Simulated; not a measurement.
# Si3Ni: magnetic order and moments, part 2 of 2

The task, for Si3Ni: find which magnetic order is lowest, then follow the energy without spin against volume.

DFT PBEsol, scalar-relativistic, plane waves, PAW. The steps go on from the part before.

**4. The magnetic starts in order of energy**

All runs keep the base geometry. A propagation vector, in units of the reciprocal vectors, doubles the cell. Energies are extrapolated to zero smearing. Site moments are spin moments in atom-centred spheres that scale with the neighbour distance.

```tsv
start	ends	energy above the lowest (meV/atom)	site moments (μB)	gap on the mesh (eV)	pressure (GPa)	CPU time
no spin	non-magnetic (imposed)	0.00	none	metal	0.0	38 s
large parallel starting moments	non-magnetic	0.00	none over 0.05	metal	0.0	37 s
antiferromagnetic, doubled cell, propagation vector (0, 0, 1/2)	non-magnetic	0.00	none over 0.05	metal	0.0	1.7 min
```

**5. V/V0 = 1.06, start: no spin polarisation**

input.yaml

```yaml
crystal:
  lattice:
    - [0.0, 3.0125769653, 3.0125769653]
    - [3.0125769653, 0.0, 3.0125769653]
    - [3.0125769653, 3.0125769653, 0.0]
  atoms:
    - { symbol: Si, position: [0.25, 0.25, 0.25] }
    - { symbol: Si, position: [0.75, 0.75, 0.75] }
    - { symbol: Si, position: [0.5, 0.5, 0.5] }
    - { symbol: Ni, position: [0.0, 0.0, 0.0] }
basis:
  ecutwfc: 420
kpoints:
  mp_grid: { grid: [12, 12, 12] }
hamiltonian:
  xc: pbesol
scf:
  occupations: { method: gaussian, width: 0.1 }
  lower_state_search: "off"
output:
  forces: true
  stress: true
  eigenvalues: true
```

Launch:

```sh
> dft run input.yaml --threads 1 --pin off --max-ram 2560MiB --backend cpu --events-out ev --progress --plain --runs-dir out
```

Log, cut to the lines that bear on the results:

```text
Warning: RAYON_NUM_THREADS=1 ignored (pool sized by the plan → 1); use --threads N
[...]
Pseudopotentials: kind: paw
Pseudopotential: Si, paw, valence charge 4, recommended cutoff 420 eV (normal), Si.paw
Pseudopotential: Ni, paw, valence charge 18, recommended cutoff 420 eV (normal), Ni.paw
Functional definition: PBEsol
[...]
Crystal: 4 atoms, lattice volume = 54.682 Å³
Basis set: ecut = 420 eV, 1067 PW (Γ), exchange–correlation on 60×60×60 points (8 copies of the dense FFT grid, shifted against one another)
Bands: 19, of which v1, the nominal top of the filled ones, is band 15 counted from 1 (14 counted from 0)
Symmetry: 48 space group operations
Space group: Fm-3m (ITA 225), of the structure as read, at distance tolerance 3.8e-5 Å
k-points: 72 of 1728
[...]
SCF iter   1: F=—  HF=-7668.592087 eV  |F-HF|=—  |Δ(HF+E_count)|=         —  Δρ=4.17e-3  dr2=1.19e-2  ethr=1.77e-3  ⟨swp⟩=5.3  Hψ=6749  notcnv=0
[...]
SCF converged after 6 iterations
Free energy (F): -7668.587923 eV
[...]
E sigma→0 (E₀):  -7668.580429 eV
Entropy (-TS):   -0.014989 eV (-3.747 meV/atom)
Fermi energy:    12.135615 eV
[...]
--- Forces (eV/Å), atoms counted from 1 ---
  atom   1  Si     0.00000000     0.00000000     0.00000000
  atom   2  Si     0.00000000    -0.00000000     0.00000000
  atom   3  Si    -0.00000000     0.00000000     0.00000000
  atom   4  Ni     0.00000000    -0.00000000     0.00000000
[...]
--- Stress (GPa, compression-positive) ---
       -6.595912       0.000000       0.000000
        0.000000      -6.595912       0.000000
       -0.000000      -0.000000      -6.595912
  P = ⅓ Tr σ = -6.5959 GPa (-65.959 kbar)
--- Band table (eV; the first three rows and the last of 72) ---
  k-point 0: bands = ["-90.8758", "-51.4345", "-51.4345", "-51.4345", "-1.6775", "7.9784", "7.9784", "7.9784", "9.0206", "9.7699", "9.7699", "10.0993", "10.0993", "10.0993", "11.2743", "12.5069", "12.5069", "12.5069", "13.9768"]
[...]
```

Wall time 8.5 s (1 thread of Intel Xeon at 2.50GHz (Skylake/Cascade Lake), shared host); peak memory 0.38 GiB.

This run gives -1917.1451 eV/atom at zero smearing, pressure -6.60 GPa and no gap on the mesh.

**6. V/V0 = 1.12, start: no spin polarisation**

Changes to input.yaml since step 5:

```diff
@@ -2,5 +2,5 @@
   lattice:
-    - [0.0, 3.0125769653, 3.0125769653]
-    - [3.0125769653, 0.0, 3.0125769653]
-    - [3.0125769653, 3.0125769653, 0.0]
+    - [0.0, 3.0683780706, 3.0683780706]
+    - [3.0683780706, 0.0, 3.0683780706]
+    - [3.0683780706, 3.0683780706, 0.0]
   atoms:
```

Launch:

```sh
> dft run input.yaml --threads 1 --pin off --max-ram 2560MiB --backend cpu --events-out ev --progress --plain --runs-dir out
```

Log, cut to the lines that bear on the results:

```text
Warning: RAYON_NUM_THREADS=1 ignored (pool sized by the plan → 1); use --threads N
[...]
[... 4 set-up lines as earlier in the session ...]
[...]
Crystal: 4 atoms, lattice volume = 57.777 Å³
Basis set: ecut = 420 eV, 1139 PW (Γ), exchange–correlation on 60×60×60 points (8 copies of the dense FFT grid, shifted against one another)
Bands: 19, of which v1, the nominal top of the filled ones, is band 15 counted from 1 (14 counted from 0)
[... 1 set-up line as earlier in the session ...]
Space group: Fm-3m (ITA 225), of the structure as read, at distance tolerance 3.9e-5 Å
k-points: 72 of 1728
[...]
SCF iter   1: F=—  HF=-7668.416810 eV  |F-HF|=—  |Δ(HF+E_count)|=         —  Δρ=4.68e-3  dr2=1.08e-2  ethr=1.77e-3  ⟨swp⟩=5.3  Hψ=6745  notcnv=0
[...]
SCF converged after 6 iterations
Free energy (F): -7668.412959 eV
[...]
E sigma→0 (E₀):  -7668.405784 eV
Entropy (-TS):   -0.014350 eV (-3.588 meV/atom)
Fermi energy:    11.271454 eV
[...]
--- Forces (eV/Å), atoms counted from 1 ---
  atom   1  Si     0.00000000    -0.00000000     0.00000000
  atom   2  Si     0.00000000    -0.00000000     0.00000000
  atom   3  Si    -0.00000000     0.00000000    -0.00000000
  atom   4  Ni     0.00000000    -0.00000000     0.00000000
[...]
--- Stress (GPa, compression-positive) ---
      -11.259488       0.000000       0.000000
       -0.000000     -11.259488      -0.000000
       -0.000000      -0.000000     -11.259488
  P = ⅓ Tr σ = -11.2595 GPa (-112.595 kbar)
--- Band table (eV; the first three rows and the last of 72) ---
  k-point 0: bands = ["-91.5907", "-52.1484", "-52.1484", "-52.1484", "-2.0391", "7.4130", "7.4130", "7.4130", "7.9476", "9.1308", "9.1308", "9.4116", "9.4116", "9.4116", "10.0809", "11.6630", "11.6630", "11.6630", "13.1057"]
[...]
```

Run time: 8.5 s. Hardware: 1 thread of Intel Xeon at 2.50GHz (Skylake/Cascade Lake), shared host; peak memory 0.39 GiB.

Result: -1917.1014 eV/atom at zero smearing, pressure -11.26 GPa and no gap on the mesh.

**7. V/V0 = 1.2, start: no spin polarisation**

Changes to input.yaml since step 6:

```diff
@@ -2,5 +2,5 @@
   lattice:
-    - [0.0, 3.0683780706, 3.0683780706]
-    - [3.0683780706, 0.0, 3.0683780706]
-    - [3.0683780706, 3.0683780706, 0.0]
+    - [0.0, 3.1397611497, 3.1397611497]
+    - [3.1397611497, 0.0, 3.1397611497]
+    - [3.1397611497, 3.1397611497, 0.0]
   atoms:
```

Launch:

```sh
> dft run input.yaml --threads 1 --pin off --max-ram 2560MiB --backend cpu --events-out ev --progress --plain --runs-dir out
```

Log, cut to the lines that bear on the results:

```text
Warning: RAYON_NUM_THREADS=1 ignored (pool sized by the plan → 1); use --threads N
[...]
[... 4 set-up lines as earlier in the session ...]
[...]
Crystal: 4 atoms, lattice volume = 61.904 Å³
Basis set: ecut = 420 eV, 1243 PW (Γ), exchange–correlation on 60×60×60 points (8 copies of the dense FFT grid, shifted against one another)
Bands: 19, of which v1, the nominal top of the filled ones, is band 15 counted from 1 (14 counted from 0)
[... 1 set-up line as earlier in the session ...]
Space group: Fm-3m (ITA 225), of the structure as read, at distance tolerance 4.0e-5 Å
k-points: 72 of 1728
[...]
SCF iter   1: F=—  HF=-7668.067592 eV  |F-HF|=—  |Δ(HF+E_count)|=         —  Δρ=5.67e-3  dr2=1.26e-2  ethr=1.77e-3  ⟨swp⟩=5.3  Hψ=6767  notcnv=0
[...]
SCF converged after 6 iterations
Free energy (F): -7668.063281 eV
[...]
E sigma→0 (E₀):  -7668.056536 eV
Entropy (-TS):   -0.013491 eV (-3.373 meV/atom)
Fermi energy:    10.241075 eV
[...]
--- Forces (eV/Å), atoms counted from 1 ---
  atom   1  Si     0.00000000     0.00000000     0.00000000
  atom   2  Si     0.00000000    -0.00000000    -0.00000000
  atom   3  Si    -0.00000000     0.00000000     0.00000000
  atom   4  Ni     0.00000000    -0.00000000     0.00000000
[...]
--- Stress (GPa, compression-positive) ---
      -15.571966       0.000000      -0.000000
       -0.000000     -15.571966       0.000000
        0.000000       0.000000     -15.571966
  P = ⅓ Tr σ = -15.5720 GPa (-155.720 kbar)
--- Band table (eV; the first three rows and the last of 72) ---
  k-point 0: bands = ["-92.4415", "-52.9988", "-52.9988", "-52.9988", "-2.4651", "6.6787", "6.7388", "6.7388", "6.7388", "8.3629", "8.3629", "8.5926", "8.5926", "8.5926", "8.6635", "10.6604", "10.6604", "10.6604", "12.0743"]
[...]
```

It took 8.8 s on 1 thread of Intel Xeon at 2.50GHz (Skylake/Cascade Lake), shared host; peak memory 0.39 GiB.

This run gives -1917.0141 eV/atom at zero smearing, pressure -15.57 GPa and no gap on the mesh.

**8. V/V0 = 1.3, start: no spin polarisation**

Changes to input.yaml since step 7:

```diff
@@ -2,5 +2,5 @@
   lattice:
-    - [0.0, 3.1397611497, 3.1397611497]
-    - [3.1397611497, 0.0, 3.1397611497]
-    - [3.1397611497, 3.1397611497, 0.0]
+    - [0.0, 3.2246603685, 3.2246603685]
+    - [3.2246603685, 0.0, 3.2246603685]
+    - [3.2246603685, 3.2246603685, 0.0]
   atoms:
```

Launch:

```sh
> dft run input.yaml --threads 1 --pin off --max-ram 2560MiB --backend cpu --events-out ev --progress --plain --runs-dir out
```

Log, cut to the lines that bear on the results:

```text
Warning: RAYON_NUM_THREADS=1 ignored (pool sized by the plan → 1); use --threads N
[...]
[... 4 set-up lines as earlier in the session ...]
[...]
Crystal: 4 atoms, lattice volume = 67.063 Å³
Basis set: ecut = 420 eV, 1363 PW (Γ), exchange–correlation on 64×64×64 points (8 copies of the dense FFT grid, shifted against one another)
Bands: 19, of which v1, the nominal top of the filled ones, is band 15 counted from 1 (14 counted from 0)
[... 1 set-up line as earlier in the session ...]
Space group: Fm-3m (ITA 225), of the structure as read, at distance tolerance 4.1e-5 Å
k-points: 72 of 1728
[...]
SCF iter   1: F=—  HF=-7667.510632 eV  |F-HF|=—  |Δ(HF+E_count)|=         —  Δρ=6.81e-3  dr2=1.75e-2  ethr=1.77e-3  ⟨swp⟩=5.3  Hψ=6762  notcnv=0
[...]
SCF converged after 6 iterations
Free energy (F): -7667.505799 eV
[...]
E sigma→0 (E₀):  -7667.498717 eV
Entropy (-TS):   -0.014164 eV (-3.541 meV/atom)
Fermi energy:    9.115327 eV
[...]
--- Forces (eV/Å), atoms counted from 1 ---
  atom   1  Si     0.00000000     0.00000000    -0.00000000
  atom   2  Si     0.00000000     0.00000000     0.00000000
  atom   3  Si    -0.00000000     0.00000000     0.00000000
  atom   4  Ni    -0.00000000     0.00000000     0.00000000
[...]
--- Stress (GPa, compression-positive) ---
      -18.720754       0.000000       0.000000
       -0.000000     -18.720754      -0.000000
        0.000000       0.000000     -18.720754
  P = ⅓ Tr σ = -18.7208 GPa (-187.208 kbar)
--- Band table (eV; the first three rows and the last of 72) ---
  k-point 0: bands = ["-93.3706", "-53.9287", "-53.9287", "-53.9287", "-2.9238", "5.3067", "6.0013", "6.0013", "6.0013", "7.1252", "7.5143", "7.5143", "7.7006", "7.7006", "7.7006", "9.5687", "9.5687", "9.5687", "10.9558"]
[...]
```

It took 8.9 s on 1 thread of Intel Xeon at 2.50GHz (Skylake/Cascade Lake), shared host; peak memory 0.4 GiB.

Result: -1916.8747 eV/atom at zero smearing, pressure -18.72 GPa and no gap on the mesh.

**9. What the volume changes**

The cell is scaled evenly at fixed fractional positions; V0 is the volume of the base cell. Start: no spin polarisation.

```tsv
V/V0	energy above the lowest (meV/atom)	pressure (GPa)
1.06	0.00	-6.6
1.12	43.7	-11.3
1.20	131	-15.6
1.30	270	-18.7
```

**10. Outcome**

What follows sums up all 2 parts.

| quantity | value |
| --- | --- |
| magnetic state | non-magnetic from all starts in the table |
| lowest point, start “no spin polarisation” | V/V0 = 1.06 |

**Reading.** All starts in the table end without moments: as far as tried, the cell is non-magnetic at this level. For the start “no spin polarisation” the lowest point lies at V/V0 = 1.06, the smallest volume tried; all points are expanded cells, and the minimum lies below them. 
